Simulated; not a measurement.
# MoO₂F₂: geometry optimisation

Aim: relax MoO₂F₂ at this level.

The runs use an electronic-structure code; RKS wB97X-V/def2-SVP.

## Step 1: Starting geometry

SMILES `[O]=[Mo](=[O])([F])[F]`, 5 atoms, charge 0, spin multiplicity 1.

Atoms are counted from 1 here; the program's logs count them from 0.

Bond lengths: O1–Mo2 1.687 Å, Mo2–O3 1.687 Å, Mo2–F4 1.852 Å, Mo2–F5 1.852 Å. Angles: O1–Mo2–O3 106.2°, O1–Mo2–F4 109.5°, O1–Mo2–F5 109.5°, O3–Mo2–F4 109.5°, O3–Mo2–F5 109.5°, F4–Mo2–F5 112.5°.

As a file:

```csv
atom,x (Å),y (Å),z (Å)
O1,0.6336,-1.0519,1.1727
Mo2,0.0081,-0.0152,-0.0018
O3,-1.1926,0.8916,0.7606
F4,-0.7452,-1.0126,-1.3683
F5,1.3460,1.1145,-0.6045
```

## Step 2: Relaxation

Input file input.yaml:

```yaml
crystal:
  periodic: [false, false, false]
  atoms:
    - { symbol: O, position_ang: [0.633563, -1.051912, 1.172694] }
    - { symbol: Mo, position_ang: [0.008074, -0.015243, -0.0018] }
    - { symbol: O, position_ang: [-1.192612, 0.89163, 0.760564] }
    - { symbol: F, position_ang: [-0.745209, -1.012593, -1.368328] }
    - { symbol: F, position_ang: [1.345984, 1.114518, -0.60453] }
basis:
  gaussian: { orbitals: def2-SVP }
hamiltonian:
  xc: { name: wB97X-V }
output:
  forces: true
relax:
  f_tol: 0.003
  max_steps: 120
```

The run is started by

```
$ dft run input.yaml --threads 1 --pin off --max-ram 2560MiB --backend cpu --events-out ev --progress --plain --runs-dir out
```

The program printed:

```text
Warning: RAYON_NUM_THREADS=1 ignored (pool sized by the plan → 1); use --threads N
The last accepted step is kept in <dir> (removed where the run ends without a failure and the disk answers)
Engine: dft, aarch64-unknown-linux-gnu
Functional definition: wB97X-V
  parameter omega = 0.3/bohr
  parameter cx = 0.167
  parameter cx1 = 0.603
  parameter cx2 = 1.194
  parameter css0 = 0.556
  parameter css1 = -0.257
  parameter cos0 = 1.219
  parameter cos1 = -1.850
  parameter b = 6.0
  parameter c = 0.01
  exchange = spin_sum(e_x_unif_sr(omega)*poly(b97_u_x, 1 - cx, cx1, cx2)) + cx*exact_x_sr(omega) + exact_x_lr(omega)
  correlation = spin_sum(e_c_pw_same_spin*poly(b97_u_same, css0, css1))
      + integral(e_c_pw_opposite_spin*poly(b97_u_opposite, cos0, cos1)) + vv10(b, c)
920 factors; integrals over basis functions are off by at most 1.7e-4 eV
216 factors; integrals over basis functions are off by at most 5.7e-7 eV
mean field evaluation 1: about -11358.2959 eV, gradient 9.6e1 eV
mean field evaluation 2: about -11237.8803 eV, gradient 2.7e2 eV
mean field evaluation 4: about -11375.5824 eV, gradient 1.6e1 eV
mean field evaluation 8: about -11376.0062 eV, gradient 1.9e-1 eV
mean field evaluation 16: about -11376.0063 eV, gradient 2.4e-4 eV
mean field -11376.00634996 eV, -418.0605224269 hartree, gradient 4.9e-5 eV, S^2 0.000000; 0 other end points of the search recorded, 0 dependent functions left out
the calculation of the forces begins
reference -11376.00634643 eV, -418.0605222971 hartree; 24, 24 occupied and 63, 63 virtual orbitals, 920 factors
relax step   1: F+E_penalty+E_count = -11376.00634996 eV  Δ(F+E_penalty+E_count) = +0.000e0 eV  max|allowed force component| = 1.867e0 eV/Å  Δτ_max = 0.0000 Å  (33 SCF iters, accepted)
these checks for a lower state are left out or cut short: starts, cluster_reference, orbital_swaps, neighbouring_geometries, increment
920 factors; integrals over basis functions are off by at most 1.9e-4 eV
216 factors; integrals over basis functions are off by at most 5.5e-7 eV
mean field -11376.08444559 eV, -418.0633923883 hartree, gradient 1.8e-5 eV, S^2 0.000000; 0 other end points of the search recorded, 0 dependent functions left out
the calculation of the forces begins
reference -11376.08444206 eV, -418.0633922587 hartree; 24, 24 occupied and 63, 63 virtual orbitals, 920 factors
relax step   2: F+E_penalty+E_count = -11376.08444559 eV  Δ(F+E_penalty+E_count) = -7.810e-2 eV  max|allowed force component| = 5.407e-2 eV/Å  Δτ_max = 0.0244 Å  (38 SCF iters, accepted)
these checks for a lower state are left out or cut short: starts, cluster_reference, orbital_swaps, neighbouring_geometries, increment
920 factors; integrals over basis functions are off by at most 1.9e-4 eV
216 factors; integrals over basis functions are off by at most 5.5e-7 eV
mean field evaluation 32: about -11376.0848 eV, gradient 2.6e-5 eV
mean field -11376.08483049 eV, -418.0634065333 hartree, gradient 2.6e-5 eV, S^2 0.000000; 0 other end points of the search recorded, 0 dependent functions left out
the calculation of the forces begins
reference -11376.08482697 eV, -418.0634064038 hartree; 24, 24 occupied and 63, 63 virtual orbitals, 920 factors
relax step   3: F+E_penalty+E_count = -11376.08483049 eV  Δ(F+E_penalty+E_count) = -3.849e-4 eV  max|allowed force component| = 1.671e-2 eV/Å  Δτ_max = 0.0043 Å  (31 SCF iters, accepted)
these checks for a lower state are left out or cut short: starts, cluster_reference, orbital_swaps, neighbouring_geometries, increment
920 factors; integrals over basis functions are off by at most 1.9e-4 eV
216 factors; integrals over basis functions are off by at most 5.5e-7 eV
mean field -11376.08450951 eV, -418.0633947373 hartree, gradient 1.9e-5 eV, S^2 0.000000; 0 other end points of the search recorded, 0 dependent functions left out
the calculation of the forces begins
reference -11376.08450598 eV, -418.0633946077 hartree; 24, 24 occupied and 63, 63 virtual orbitals, 920 factors
relax step   4: F+E_penalty+E_count = -11376.08450951 eV  Δ(F+E_penalty+E_count) = +3.210e-4 eV  max|allowed force component| = 8.159e-2 eV/Å  Δτ_max = 0.0056 Å  (40 SCF iters, rejected (line search))
these checks for a lower state are left out or cut short: starts, cluster_reference, orbital_swaps, neighbouring_geometries, increment
920 factors; integrals over basis functions are off by at most 1.9e-4 eV
216 factors; integrals over basis functions are off by at most 5.5e-7 eV
mean field -11376.08487507 eV, -418.0634081716 hartree, gradient 1.3e-5 eV, S^2 0.000000; 0 other end points of the search recorded, 0 dependent functions left out
the calculation of the forces begins
reference -11376.08487155 eV, -418.0634080420 hartree; 24, 24 occupied and 63, 63 virtual orbitals, 920 factors
relax step   5: F+E_penalty+E_count = -11376.08487507 eV  Δ(F+E_penalty+E_count) = -4.458e-5 eV  max|allowed force component| = 8.426e-4 eV/Å  Δτ_max = 0.0023 Å  (31 SCF iters, accepted)
920 factors; integrals over basis functions are off by at most 1.9e-4 eV
216 factors; integrals over basis functions are off by at most 5.5e-7 eV
mean field evaluation 64: about -11376.0849 eV, gradient 3.9e-5 eV
mean field -11376.08487507 eV, -418.0634081716 hartree, gradient 1.3e-5 eV, S^2 0.000000; 1 other end points of the search recorded, 0 dependent functions left out
the calculation of the forces begins
reference -11376.08487155 eV, -418.0634080420 hartree; 24, 24 occupied and 63, 63 virtual orbitals, 920 factors
Total energy: -11376.08487155 eV, -418.0634080420 hartree
Atom 0 at     0.619191    -1.033515     1.160894 Å, force    -0.000388     0.000449    -0.000204 eV/Å
Atom 1 at     0.004398    -0.015976     0.010447 Å, force    -0.000244    -0.000063     0.000843 eV/Å
Atom 2 at    -1.173609     0.874320     0.756475 Å, force     0.000451    -0.000432    -0.000016 eV/Å
Atom 3 at    -0.728842    -0.995580    -1.360332 Å, force    -0.000225    -0.000303    -0.000427 eV/Å
Atom 4 at     1.328663     1.097152    -0.608883 Å, force     0.000406     0.000349    -0.000196 eV/Å
Dipole moment:     0.053209     0.012022    -0.179169 e Å
```

Wall time 64 s (1 thread of Arm Neoverse V2, shared host); peak memory 0.27 GiB.

Relaxation path:

```csv
step,energy from step 1 (eV),largest force component (eV/Å)
1,0.0000,1.8672
2,-0.0781,0.0541
3,-0.0785,0.0167
4,-0.0782,0.0816
5,-0.0785,0.0008
```

Bond lengths before and after, largest changes first:

```csv
bond,before (Å),after (Å),change (Å)
O1–Mo2,1.687,1.654,-0.032
Mo2–O3,1.687,1.654,-0.032
Mo2–F5,1.852,1.837,-0.014
Mo2–F4,1.852,1.837,-0.014
```

## Step 3: Outcome

| quantity | value |
| --- | --- |
| energy gained | 0.0785 eV |
| root mean square move | 0.024 Å |
| dipole moment | 0.90 D |

What this shows: Bond lengths: O1–Mo2 1.654 Å, Mo2–O3 1.654 Å, Mo2–F4 1.837 Å, Mo2–F5 1.837 Å. Angles: O1–Mo2–O3 106.4°, O1–Mo2–F4 109.8°, O1–Mo2–F5 109.8°, O3–Mo2–F4 109.8°, O3–Mo2–F5 109.8°, F4–Mo2–F5 111.0°. No frequencies were computed here.
